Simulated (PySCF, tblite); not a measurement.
# C₂H₈GeO₄Si: geometry, infrared bands and NMR shifts

What infrared bands and NMR shifts should C₂H₈GeO₄Si (`CO[Si@H]([O][GeH3])C(=O)O`) show?

The runs use tblite 0.8.0 and PySCF 2.14.0, with density-fitted response routines of our own; the level of theory stands in each step. All values are computed, except where a source is named. Atoms are numbered from 0 throughout.

### Step 1. The molecule as given

16 atoms, charge 0, multiplicity 1; geometry from: force field or distance geometry start.

Bonds of the start (Å): C0–O1 1.40, O1–Si2 1.73, Si2–O3 1.66, O3–Ge4 1.76, Si2–C5 1.82, C5–O6 1.27, C5–O7 1.39, C0–H8 1.10, C0–H9 1.11, C0–H10 1.12, Si2–H11 1.50, Ge4–H12 1.53, Ge4–H13 1.54, Ge4–H14 1.57, O7–H15 1.03.

### Step 2. Relaxing the molecule with GFN2-xTB

Job settings and geometry (Å):

```
{"job": {"kind": "relax", "xc": "GFN2-xTB", "basis": "xTB"}, "charge": 0, "multiplicity": 1}
C     -1.934500    -1.718600     0.261700
O     -1.155800    -0.721800     0.853500
Si    -0.299800     0.015300    -0.458900
O      1.094900    -0.766700    -0.912200
Ge     2.573500    -0.340800    -0.063500
C     -0.183200     1.780800    -0.048800
O      0.857100     2.342700     0.408400
O     -1.281600     2.607800    -0.233000
H     -1.856200    -1.641200    -0.836600
H     -1.528800    -2.677700     0.631400
H     -3.019200    -1.582000     0.497800
H     -1.239900    -0.080500    -1.623300
H      2.841800     1.161700     0.085800
H      2.642900    -0.986200     1.336700
H      3.752600    -0.993800    -0.863000
H     -1.271200     3.610100    -0.005800
```

Run with:

```
> OMP_NUM_THREADS=1 python probes_run.py task.json out
```

The driver reads the jobs from task.json and runs them one after another.

The program printed:

```text
step      E/eV     max force
  0    -771.12949    7.017
  1    -771.59470    6.517
  2    -771.89975    1.491
  3    -772.00166    0.962
  4    -772.19799    0.808
  5    -772.26115    0.689
  6    -772.36403    0.616
  7    -772.39842    0.429
  8    -772.43011    0.465
  9    -772.45842    0.427
 10    -772.48338    0.423
 11    -772.50562    0.386
 12    -772.52909    0.441
 13    -772.54935    0.540
 14    -772.56637    0.442
 15    -772.58011    0.307
 16    -772.58926    0.263
 17    -772.59720    0.284
 18    -772.60606    0.303
 19    -772.61346    0.236
 20    -772.61887    0.158
 21    -772.62282    0.126
 22    -772.62641    0.141
 23    -772.63029    0.179
 24    -772.63427    0.159
 25    -772.63829    0.161
 26    -772.64235    0.171
 27    -772.64605    0.132
 28    -772.64881    0.103
 29    -772.65098    0.113
 30    -772.65345    0.196
 31    -772.65667    0.236
 32    -772.66009    0.185
 33    -772.66289    0.140
 34    -772.66520    0.134
 35    -772.66752    0.137
 36    -772.66973    0.140
 37    -772.67146    0.099
 38    -772.67286    0.084
 39    -772.67453    0.125
 40    -772.67682    0.220
 41    -772.68022    0.227
 42    -772.68462    0.132
 43    -772.68683    0.136
 44    -772.68901    0.125
 45    -772.69189    0.150
 46    -772.69459    0.129
 47    -772.69722    0.146
 48    -772.70029    0.200
 49    -772.70516    0.253
 50    -772.71192    0.368
 51    -772.72092    0.365
 52    -772.72729    0.228
 53    -772.73183    0.168
 54    -772.73444    0.151
 55    -772.73726    0.129
 56    -772.74223    0.114
 57    -772.74563    0.115
 58    -772.74882    0.125
 59    -772.75140    0.115
 60    -772.75399    0.102
 61    -772.75690    0.142
 62    -772.76010    0.162
 63    -772.76298    0.117
 64    -772.76512    0.109
 65    -772.76665    0.103
 66    -772.76879    0.131
 67    -772.77232    0.207
 68    -772.77711    0.242
 69    -772.78121    0.199
 70    -772.78427    0.137
 71    -772.78687    0.103
 72    -772.78884    0.157
 73    -772.79094    0.144
 74    -772.79248    0.089
 75    -772.79334    0.046
 76    -772.79380    0.049
 77    -772.79431    0.066
 78    -772.79485    0.065
 79    -772.79534    0.043
 80    -772.79572    0.035
 81    -772.79605    0.035
 82    -772.79636    0.054
 83    -772.79670    0.066
 84    -772.79708    0.062
 85    -772.79751    0.053
 86    -772.79796    0.052
 87    -772.79839    0.045
 88    -772.79875    0.045
 89    -772.79912    0.056
 90    -772.79964    0.061
 91    -772.80034    0.054
 92    -772.80107    0.059
 93    -772.80162    0.068
 94    -772.80204    0.055
 95    -772.80239    0.054
 96    -772.80270    0.035
 97    -772.80296    0.039
 98    -772.80317    0.033
 99    -772.80336    0.030
100    -772.80370    0.050
101    -772.80416    0.067
102    -772.80470    0.059
103    -772.80511    0.041
104    -772.80533    0.028
105    -772.80546    0.028
106    -772.80560    0.033
107    -772.80582    0.035
108    -772.80610    0.045
109    -772.80638    0.036
110    -772.80659    0.029
111    -772.80676    0.040
112    -772.80697    0.036
113    -772.80721    0.037
114    -772.80740    0.025
115    -772.80751    0.023
116    -772.80761    0.032
117    -772.80775    0.029
118    -772.80794    0.035
119    -772.80811    0.023
120    -772.80820    0.018
121    -772.80826    0.019
122    -772.80835    0.028
123    -772.80851    0.037
124    -772.80876    0.039
125    -772.80903    0.048
126    -772.80929    0.053
127    -772.80958    0.053
128    -772.80997    0.042
129    -772.81043    0.050
130    -772.81083    0.049
131    -772.81105    0.041
132    -772.81118    0.025
133    -772.81127    0.024
134    -772.81138    0.020
135    -772.81144    0.017
136    -772.81153    0.021
137    -772.81163    0.023
138    -772.81173    0.024
139    -772.81179    0.019
140    -772.81183    0.013
141    -772.81185    0.006
```

Hardware: 1 thread of Arm Neoverse V1, shared host.

The steps of the relaxation: (not every step is listed)

```csv
step,energy from step 0 (eV),largest force (eV/Å)
0,0.0000,7.0172
1,-0.4652,6.5174
2,-0.7703,1.4910
3,-0.8722,0.9616
4,-1.0685,0.8082
5,-1.1317,0.6887
6,-1.2345,0.6159
7,-1.2689,0.4293
8,-1.3006,0.4654
20,-1.4894,0.1581
32,-1.5306,0.1854
44,-1.5595,0.1253
56,-1.6127,0.1139
68,-1.6476,0.2419
80,-1.6662,0.0347
92,-1.6716,0.0590
104,-1.6758,0.0282
116,-1.6781,0.0316
128,-1.6805,0.0424
136,-1.6820,0.0211
137,-1.6821,0.0231
138,-1.6822,0.0238
139,-1.6823,0.0191
140,-1.6823,0.0133
141,-1.6824,0.0063
```

Close pairs (by a distance rule), those that changed most:

```csv
bond,before (Å),after (Å),change (Å)
O1–Si2,1.732,1.610,-0.121
Si2–C5,1.816,1.908,+0.092
C5–O7,1.387,1.324,-0.064
Ge4–H14,1.567,1.508,-0.059
Si2–O3,1.662,1.608,-0.054
Ge4–H13,1.543,1.490,-0.053
C5–O6,1.268,1.215,-0.053
O7–H15,1.028,0.976,-0.052
```

The end geometry stands in the next job.

### Step 3. Harmonic vibrations with GFN2-xTB

Job settings and geometry (Å):

```
{"job": {"kind": "ir", "xc": "GFN2-xTB", "basis": "xTB"}, "charge": 0, "multiplicity": 1}
C     -2.138972    -1.873517     0.139769
O     -1.544373    -0.609319     0.238400
Si    -0.366067     0.003608    -0.671801
O      1.065898    -0.707053    -0.500515
Ge     2.643067    -0.067948     0.033759
C     -0.108810     1.745433     0.062697
O      0.997657     2.122111     0.393404
O     -1.162149     2.542036     0.150587
H     -2.675343    -1.965484    -0.806359
H     -1.386195    -2.661133     0.195011
H     -2.840316    -1.977076     0.967585
H     -0.668726     0.055673    -2.098937
H      3.050406     1.015609    -0.904191
H      2.572155     0.289878     1.478792
H      3.469355    -1.311941    -0.174663
H     -0.915185     3.408067     0.526547
```

The program printed:

```text
mode    cm-1     km/mol
  1      39.5      0.93
  2      65.2      2.05
  3      77.7      5.52
  4      88.3      1.60
  5     110.3      3.03
  6     117.4      9.45
  7     176.0      6.22
  8     247.4     11.91
  9     255.7     12.80
 10     283.9      0.41
 11     319.9     41.22
 12     417.4     43.02
 13     437.8     53.67
 14     513.1    110.33
 15     567.3    105.39
 16     606.9     35.66
 17     656.6    211.02
 18     713.5    148.97
 19     716.3     56.65
 20     725.7    141.67
 21     739.0    229.09
 22     788.9    195.56
 23     798.6    154.86
 24     844.8    189.72
 25     980.0    330.73
 26    1127.5      0.95
 27    1131.8     73.92
 28    1149.8    142.66
 29    1161.7    258.77
 30    1264.9    126.83
 31    1409.2      1.28
 32    1473.8      5.66
 33    1482.7      2.89
 34    1714.9    401.98
 35    1937.8    192.62
 36    2033.3    350.29
 37    2083.4    454.28
 38    2282.7    259.10
 39    2965.3     34.97
 40    2977.7     31.52
 41    2997.0     19.98
 42    3335.4     13.40
```

Which atoms move in the most intense modes:

```csv
cm⁻¹,km/mol,atoms
657,211.0,"H11 49 %, C5 13 %, O6 11 %, H15 11 %"
739,229.1,"H14 28 %, H12 28 %, H13 26 %"
980,330.7,"O3 61 %, Si2 30 %"
1162,258.8,"O1 43 %, C0 22 %, H10 12 %"
1715,402.0,"C5 61 %, O6 37 %"
2033,350.3,"H13 47 %, H12 37 %, H14 15 %"
2083,454.3,"H12 54 %, H13 44 %"
2283,259.1,H11 97 %
```

### Step 4. Nuclear shieldings: PBE0/pcSseg-1

Same as in step 3 but for these lines:

```diff
@@ -1,2 +1,2 @@
-{"job": {"kind": "ir", "xc": "GFN2-xTB", "basis": "xTB"}, "charge": 0, "multiplicity": 1}
+{"job": {"kind": "nmr", "xc": "PBE0", "basis": "pcSseg-1"}, "charge": 0, "multiplicity": 1}
 C     -2.138972    -1.873517     0.139769
```

With the program's defaults for keys left out, this is: GIAO PBE0/pcSseg-1 NMR shielding, non-relativistic, gas phase.

The program printed:

```text
coarse grid: 64688 points
cycle   1  E = -2747.1261935931  dE =  6.547e-01  |g| = 1.532e+00  |ddm| = 3.763e+00
cycle   2  E = -2746.4747782365  dE =  6.514e-01  |g| = 2.394e+00  |ddm| = 2.393e+00
cycle   3  E = -2747.4229786689  dE = -9.482e-01  |g| = 4.160e-01  |ddm| = 1.773e+00
cycle   4  E = -2747.4490177537  dE = -2.604e-02  |g| = 1.574e-01  |ddm| = 3.075e-01
cycle   5  E = -2747.4527130356  dE = -3.695e-03  |g| = 5.663e-02  |ddm| = 1.112e-01
cycle   6  E = -2747.4532149955  dE = -5.020e-04  |g| = 1.108e-02  |ddm| = 3.921e-02
cycle   7  E = -2747.4532321899  dE = -1.719e-05  |g| = 4.546e-03  |ddm| = 8.868e-03
cycle   8  E = -2747.4532355527  dE = -3.363e-06  |g| = 7.532e-04  |ddm| = 3.041e-03
final grid: 135192 points
cycle   9  E = -2747.4532990128  dE =  8.352e-08  |g| = 1.154e-03  |ddm| = 1.673e-03
cycle  10  E = -2747.4532984231  dE =  5.897e-07  |g| = 2.166e-03  |ddm| = 1.904e-03
cycle  11  E = -2747.4532992298  dE = -8.067e-07  |g| = 2.326e-04  |ddm| = 1.266e-03
cycle  12  E = -2747.4532992385  dE = -8.634e-09  |g| = 3.890e-05  |ddm| = 1.528e-04
cycle  13  E = -2747.4532992387  dE = -2.606e-10  |g| = 9.575e-06  |ddm| = 3.065e-05
converged SCF energy = -2747.4532992387

GIAO shielding tensors (ppm)
atom      isotropic    diamagn.    paramagn.     s11        s22        s33       span
  0 C      134.019     241.334    -107.315    106.934    109.793    185.330     78.396
  1 O      299.467     399.570    -100.103    207.413    336.485    354.503    147.090
  2 Si     405.919     883.185    -477.266    354.041    413.458    450.258     96.217
  3 O      308.151     404.623     -96.473    250.969    313.325    360.158    109.189
  4 Ge    1403.414    2755.164   -1351.750   1297.424   1321.391   1591.427    294.003
  5 C       -2.816     259.557    -262.374   -104.843     13.847     82.547    187.390
  6 O     -156.115     404.736    -560.851   -458.470   -259.481    249.606    708.075
  7 O      105.834     391.681    -285.847    -68.399    163.258    222.643    291.041
  8 H       27.806      27.527       0.279     23.687     25.349     34.383     10.695
  9 H       27.670      28.846      -1.176     22.600     26.446     33.965     11.365
 10 H       27.653      27.420       0.233     23.274     25.288     34.397     11.123
 11 H       26.880      30.646      -3.766     23.064     25.017     32.560      9.496
 12 H       26.413      29.147      -2.734     19.913     22.581     36.745     16.832
 13 H       26.332      29.890      -3.559     19.896     22.655     36.444     16.548
 14 H       26.680      28.378      -1.697     19.434     22.641     37.965     18.531
 15 H       24.925      30.370      -5.446     19.422     22.804     32.547     13.125
```

Wall time 46 s (1 thread of Arm Neoverse V1, shared host); peak memory 0.86 GiB.

Shifts follow as δ = σ(reference) − σ, with reference shieldings (ppm) from runs at the same level and on the same kind of geometry: ¹H TMS 31.72, ¹³C TMS 186.9, ²⁹Si TMS 349.2, ¹⁷O H2O 336.1, ⁷³Ge GeMe4 1331. The references are single molecules in the gas phase, so shifts against H2O, NH3, PH3, H3PO4 or CFCl3 are not on the usual liquid scales and can be off by tens of ppm. Atoms listed in one row are averaged.

```
        atoms                              environment  σ (ppm)  δ (ppm)
           C5                          carbonyl carbon     -2.8    189.7
           C0                methyl carbon bonded to O    134.0     52.9
          H15      hydrogen on an acid hydroxyl oxygen    24.92     6.79
H12, H13, H14      hydrogen on a germanium bonded to O    26.48     5.24
          H11   hydrogen on a silicon bonded to C, 2 O    26.88     4.84
  H8, H9, H10  hydrogen on a methyl carbon bonded to O    27.71     4.01
           O6                          carbonyl oxygen   -156.1    492.2
           O7                     acid hydroxyl oxygen    105.8    230.2
           O1                   oxygen bonded to C, Si    299.5     36.6
           O3                  oxygen bonded to Ge, Si    308.2     27.9
          Si2              silicon bonded to C, 2 O, H    405.9    -56.8
          Ge4               germanium bonded to O, 3 H     1403      -72
```

Charges from the same density, by scheme (e):

| atoms | Mulliken | IAO | Hirshfeld | ESP fit |
| --- | --- | --- | --- | --- |
| C0 | -0.01 | -0.20 | -0.03 | -0.17 |
| O1 | -0.62 | -0.63 | -0.23 | -0.38 |
| Si2 | 1.11 | 1.30 | 0.44 | 0.78 |
| O3 | -0.82 | -0.87 | -0.33 | -0.50 |
| Ge4 | 0.57 | 0.75 | 0.38 | 0.43 |
| C5 | 0.22 | 0.25 | 0.12 | 0.51 |
| O6 | -0.43 | -0.46 | -0.23 | -0.50 |
| O7 | -0.35 | -0.45 | -0.17 | -0.64 |

Mayer bond orders: C0–O1 0.88, O1–Si2 1.06, Si2–O3 1.07, O3–Ge4 0.69, Si2–C5 0.76, C5–O6 1.81, C5–O7 1.14.

### Step 5. Outcome

| quantity | value |
| --- | --- |
| strongest single infrared mode (GFN2-xTB) | 2083 cm⁻¹, 454 km/mol |
| zero-point energy (GFN2-xTB) | 62.6 kcal/mol |
| ¹³C shifts against TMS (PBE0/pcSseg-1) | 189.7, 52.9 ppm |
| ¹H shifts against TMS (PBE0/pcSseg-1, means over atoms taken as alike) | 6.79, 5.24, 4.84, 4.01 ppm |
| ¹⁷O shifts against H2O (PBE0/pcSseg-1) | 492.2, 230.2, 36.6, 27.9 ppm |
| ²⁹Si shifts against TMS (PBE0/pcSseg-1) | -56.8 ppm |
| ⁷³Ge shifts against GeMe4 (PBE0/pcSseg-1) | -72 ppm |

**Reading.** Over 141 steps the energy fell by 1.682 eV; of the close pairs, O1–Si2 changed most, 1.732 to 1.610 Å. All 42 modes are real, so the xTB geometry is a minimum. The strongest single mode, at 2083 cm⁻¹, moves mainly H12 and H13. Unscaled tight-binding wavenumbers are off by several per cent, some by more. Its intensities can rank the bands wrongly. At PBE0/pcSseg-1: The largest span, 708 ppm, is at O6, where the paramagnetic term is -561 ppm. Spin-orbit coupling is left out, which matters for shieldings and couplings at and beside the heavy atoms.
